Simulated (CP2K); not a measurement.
# GaBSiH6O (SMILES [OH][GaH][BH][SiH3]): GFN1-xTB, part 2 of 2

CP2K 2026.2.

## (3) The distorted shape

Contents of mol.inp:

```
&GLOBAL
    PROJECT mol
    RUN_TYPE ENERGY_FORCE
    PRINT_LEVEL MEDIUM
&END

&FORCE_EVAL
    METHOD QUICKSTEP
    &DFT
        CHARGE 0
        MULTIPLICITY 1
        &QS
            METHOD XTB
            EPS_DEFAULT 1.0E-10
            &XTB
                GFN_TYPE 1
                CHECK_ATOMIC_CHARGES F
            &END
        &END
        &POISSON
            PERIODIC NONE
            POISSON_SOLVER ANALYTIC
        &END
        &SCF
            SCF_GUESS ATOMIC
            EPS_SCF 1.0E-06
            MAX_SCF 100
            ADDED_MOS 2
            &DIAGONALIZATION
                ALGORITHM STANDARD
            &END
            &MIXING
                METHOD BROYDEN_MIXING
                ALPHA 0.4
                NBUFFER 8
            &END
            &SMEAR ON
                METHOD FERMI_DIRAC
                ELECTRONIC_TEMPERATURE [K] 300
            &END
        &END
        &PRINT
            &MOMENTS
                PERIODIC F
                REFERENCE COM
                MAX_MOMENT 1
            &END
            &MO ON
                ENERGIES T
                OCCUPATION_NUMBERS T
                NDIGITS 6
                &EACH
                    QS_SCF 0
                &END
                ADD_LAST NUMERIC
            &END
            &HIRSHFELD OFF
            &END
        &END
    &END
    &SUBSYS
        &CELL
            ABC [angstrom] 16.7 17 15
            PERIODIC NONE
        &END
        &COORD
            SCALED T
            O    0.40516826   0.55025459   0.43270277
            Ga   0.47753557   0.57785576   0.51025803
            B    0.57828940   0.51165024   0.48541403
            Si   0.56496701   0.40320488   0.51521377
            H    0.36051281   0.54822600   0.39948757
            H    0.44296958   0.64611229   0.56515463
            H    0.63638000   0.53636982   0.45303457
            H    0.51574569   0.35388771   0.44103010
            H    0.52769419   0.38338606   0.60051243
            H    0.63948719   0.35551076   0.51655177
        &END
    &END
    &PRINT
        &FORCES ON
        &END
    &END
&END
```

Started as:

```
$ OMP_NUM_THREADS=1 cp2k.psmp -i mol.inp > mol.out 2>&1
```

Log:

```text
CP2K| version string:                                       CP2K version 2026.2
 CP2K| Input file name                                                   mol.inp

 GLOBAL| Basis set file name                                           BASIS_SET
 GLOBAL| Potential file name                                           POTENTIAL
 GLOBAL| Coordinate file name                                      __STD_INPUT__
 GLOBAL| Method name                                                        CP2K
 GLOBAL| Project name                                                        mol
 GLOBAL| Run type                                                   ENERGY_FORCE
 GLOBAL| FFT library                                                       FFTW3
 GLOBAL| Diagonalization library                                       ScaLAPACK
 GLOBAL| Global print level                                               MEDIUM
 GLOBAL| Total number of message passing processes                             1
 GLOBAL| Number of threads for this process                                    1
 GLOBAL| CPU model name                                                  UNKNOWN

 CELL| Volume [angstrom^3]:                                          4258.500000
 CELL| Vector a [angstrom]:      16.700     0.000     0.000   |a| =    16.700000
 CELL| Vector b [angstrom]:       0.000    17.000     0.000   |b| =    17.000000
 CELL| Vector c [angstrom]:       0.000     0.000    15.000   |c| =    15.000000
 CELL| Angle (b,c), alpha [degree]:                                    90.000000
 CELL| Angle (a,c), beta  [degree]:                                    90.000000
 CELL| Angle (a,b), gamma [degree]:                                    90.000000
 CELL| Numerically orthorhombic:                                             YES
 CELL| Periodicity                                                          NONE

 GENERATE|  Preliminary Number of Bonds generated:                             0
 GENERATE|  Achieved consistency in connectivity generation.

 xTB| Parameter file                                             xTB1_parameters
 xTB| Basis expansion STO-NG                                                   6
 xTB| Basis expansion STO-NG for Hydrogen                                      4
 xTB| Repulsive pair potential accuracy                               0.1000E-09
 xTB| Repulsive enhancement factor                                      0.000000
 xTB| Halogen interaction potential                                            T
 xTB| Halogen interaction potential cutoff radius                         20.000
 xTB| Nonbonded interactions                                                   F
 xTB| vdW potential type:                                              DFTD3(BJ)
 xTB| D3 Dispersion: Parameter                                         dftd3.dat
 xTB| Huckel constants ks kp kd                        1.850     2.250     2.000
 xTB| Huckel constants ksp k2sh                                  2.080     2.850
 xTB| Mataga-Nishimoto exponent                                            2.000
 xTB| Repulsion potential exponent                                         1.500
 xTB| Coordination number scaling kcn(s) kcn(p) kc     0.006    -0.003    -0.005
 xTB| Electronegativity scaling                                           -0.007
 xTB| Halogen potential scaling kxr kx2                          1.300     0.440
 xTB| SCC mixer:                                                       AUTO
 xTB| tblite accuracy:                                                 1.000E+00
 xTB| tblite SCC mixer damping:                                            0.400
 xTB| tblite SCC mixer iterations:                                           250
 xTB| tblite SCC mixer memory:                                               250
 xTB| tblite SCC mixer solver:                                         GVD
 xTB| tblite SCC mixer omega0:                                         1.000E-02
 xTB| tblite SCC mixer min weight:                                     1.000E+00
 xTB| tblite SCC mixer max weight:                                     1.000E+05
 xTB| tblite SCC mixer weight factor:                                  1.000E-02

 vdW POTENTIAL|                                                   Pair Potential
 vdW POTENTIAL|          DFT-D3 (Version 3.1)
 vdW POTENTIAL|          Potential Form: S. Grimme et al, JCP 132: 154104 (2010)
 vdW POTENTIAL|          BJ Damping: S. Grimme et al, JCC 32: 1456 (2011)
 vdW POTENTIAL|          Cutoff Radius [Bohr]:                             15.00
 vdW POTENTIAL|          s6 Scaling Factor:                               1.0000
 vdW POTENTIAL|          a1 Damping Factor:                               0.6300
 vdW POTENTIAL|          s8 Scaling Factor:                               2.4000
 vdW POTENTIAL|          a2 Damping Factor:                               5.0000
 vdW POTENTIAL|          Cutoff for CN calculation:                   0.1000E-05

 ATOMIC KIND INFORMATION

  1. Atomic kind: O                                     Number of atoms:       1

     Orbital Basis Set                                             Oxygen_STO-6G

       Number of orbital shell sets:                                           2
       Number of orbital shells:                                               2
       Number of primitive Cartesian functions:                               12
       Number of Cartesian basis functions:                                    4
       Number of spherical basis functions:                                    4
       Norm type:                                                              2

[... 136 lines left out ...]
  Step     Update method      Time    Convergence         Total energy    Change
[... 98 lines left out ...]
  *** SCF run converged in    96 steps ***

  Core Hamiltonian energy:                                    -12.65183045710195
  Repulsive potential energy:                                   0.11152072264177
  Electronic energy:                                            0.05746546404105
  DFTB3 3rd order energy:                                       0.00355546211660
  Dispersion energy:                                           -0.00288775514778
  Correction for halogen bonding:                               0.00000000000000
  Electronic entropic energy:                                  -0.00000000000003
  Fermi energy:                                                -0.37007449669798

  Total energy:                                               -12.48217656345034
  Total energy (extrapolated to T->0):                        -12.48217656345033

 MULLIKEN POPULATION ANALYSIS

  # Atom   Element   Kind        Atomic population                    Net charge
       1     O          1                 6.648873                     -0.648873
       2     Ga         2                 2.593147                      0.406853
       3     B          3                 2.897942                      0.102058
[... 6 lines of this table left out ...]
      10     H          5                 1.088305                     -0.088305
 # Total charge                          22.000000                      0.000000

 TB_DIPOLE| Dipole type                                             non-periodic
 TB_DIPOLE| Ref. Point [Bohr]      15.70947313      16.91380191      14.14771265
 TB_DIPOLE| Moment [a.u.]           0.30530589       0.41733405       0.12988839
 TB_DIPOLE| Moment [Debye]          0.77601010       1.06075725       0.33014333
 TB_DIPOLE| Derivative [a.u.]       0.00000000       0.00000000       0.00000000

 MO| EIGENVALUES AND OCCUPATION NUMBERS
 MO|
 MO|  Index      Eigenvalue [a.u.]        Eigenvalue [eV]             Occupation
 MO|      1              -0.726425             -19.767033               2.000000
 MO|      2              -0.633693             -17.243661               2.000000
 MO|      3              -0.591987             -16.108786               2.000000
[... 9 lines of this table left out ...]
 MO|     13              -0.201617              -5.486279               0.000000
 MO| Sum:                                                              22.000000
 MO| E(Fermi):           -0.370074 a.u.        -10.070239 eV

 ENERGY| Total FORCE_EVAL ( QS ) energy [hartree]            -12.482177883818611

 FORCES| Atomic forces [hartree/bohr]
 FORCES|   Atom     x               y               z               |f|
 FORCES|      1  4.24861676E-02 -4.76537598E-03  2.24741665E-02   4.82998076E-02
 FORCES|      2  4.36968460E-03  1.39212271E-02  3.21558687E-03   1.49410410E-02
 FORCES|      3 -9.87300078E-03  8.38791162E-03  5.93947673E-03   1.42516873E-02
[... 7 lines of this table left out ...]
 FORCES| Sum    -1.68701858E-16 -1.07986536E-16 -2.30718222E-16
 FORCES| Total atomic force                                       3.05536098E-16

 MEMORY| Estimated peak process memory [MiB]                                 152

 -------------------------------------------------------------------------------
 ----                             MULTIGRID INFO                            ----
 -------------------------------------------------------------------------------
 total grid count     :          5852              cutoff [a.u.]            1.00

 -------------------------------------------------------------------------------
 -                                                                             -
 -                                T I M I N G                                  -
 -                                                                             -
 -------------------------------------------------------------------------------
 SUBROUTINE                       CALLS  ASD         SELF TIME        TOTAL TIME
                                MAXIMUM       AVERAGE  MAXIMUM  AVERAGE  MAXIMUM
 CP2K                                 1  1.0    0.006    0.006    0.296    0.296
 qs_forces                            1  2.0    0.000    0.000    0.181    0.181
 qs_energies                          1  3.0    0.000    0.000    0.178    0.178
 scf_env_do_scf                       1  4.0    0.000    0.000    0.171    0.171
 scf_env_do_scf_inner_loop           96  5.0    0.005    0.005    0.171    0.171
 qs_scf_new_mos                      96  6.0    0.001    0.001    0.131    0.131
 qs_init_subsys                       1  2.0    0.003    0.003    0.109    0.109
 qs_dispersion_pairpot_init           1  3.0    0.093    0.093    0.093    0.093
 cp_dbcsr_plus_fm_fm_t               98  8.0    0.001    0.001    0.075    0.075
 calculate_dm_sparse                 97  7.0    0.000    0.000    0.075    0.075
 dbcsr_multiply_generic              98  9.0    0.003    0.003    0.056    0.056
 eigensolver                         97  7.0    0.006    0.006    0.036    0.036
 make_m2s                           196 10.0    0.002    0.002    0.028    0.028
 cp_fm_syevd                         97  8.0    0.026    0.026    0.026    0.026
 qs_ks_update_qs_env                 96  6.0    0.000    0.000    0.025    0.025
 -------------------------------------------------------------------------------

 -------------------------------------------------------------------------------
```

It took 0.66 s on 1 thread of Arm Neoverse N1, shared host; peak memory 0.15 GiB.

## (4) Summary of results

What follows sums up all 2 parts.

At GFN1-xTB:

```
                                                  quantity         value
                                 first shape: total energy  -12.49618 Eh
    first shape: dipole moment (from atomic charges alone)        0.94 D
                                  first shape: HOMO energy     -10.83 eV
                                  first shape: LUMO energy      -9.19 eV
                                first shape: HOMO–LUMO gap       1.65 eV
                            first shape: dispersion energy  -7.50 kJ/mol
                     first shape: largest force on an atom    1.466 eV/Å
                             distorted shape: total energy  -12.48218 Eh
distorted shape: dipole moment (from atomic charges alone)        1.36 D
                              distorted shape: HOMO energy     -10.82 eV
                              distorted shape: LUMO energy      -9.32 eV
                            distorted shape: HOMO–LUMO gap       1.49 eV
                        distorted shape: dispersion energy  -7.58 kJ/mol
                 distorted shape: largest force on an atom    3.354 eV/Å
                    energy change with the atoms displaced      0.381 eV
```

With the atoms displaced the energy rises by 0.38 eV (8.8 kcal/mol). The first shape isn't relaxed at this level, so the change isn't measured from a minimum. The largest force (first shape) is 1.47 eV/Å: the shape isn't a stationary point for this species at this level. The dipole (first shape) comes from point charges on the atoms alone, without atomic dipoles, so it is partial. The dipole (distorted shape) comes from point charges on the atoms alone, without atomic dipoles, so it is partial.
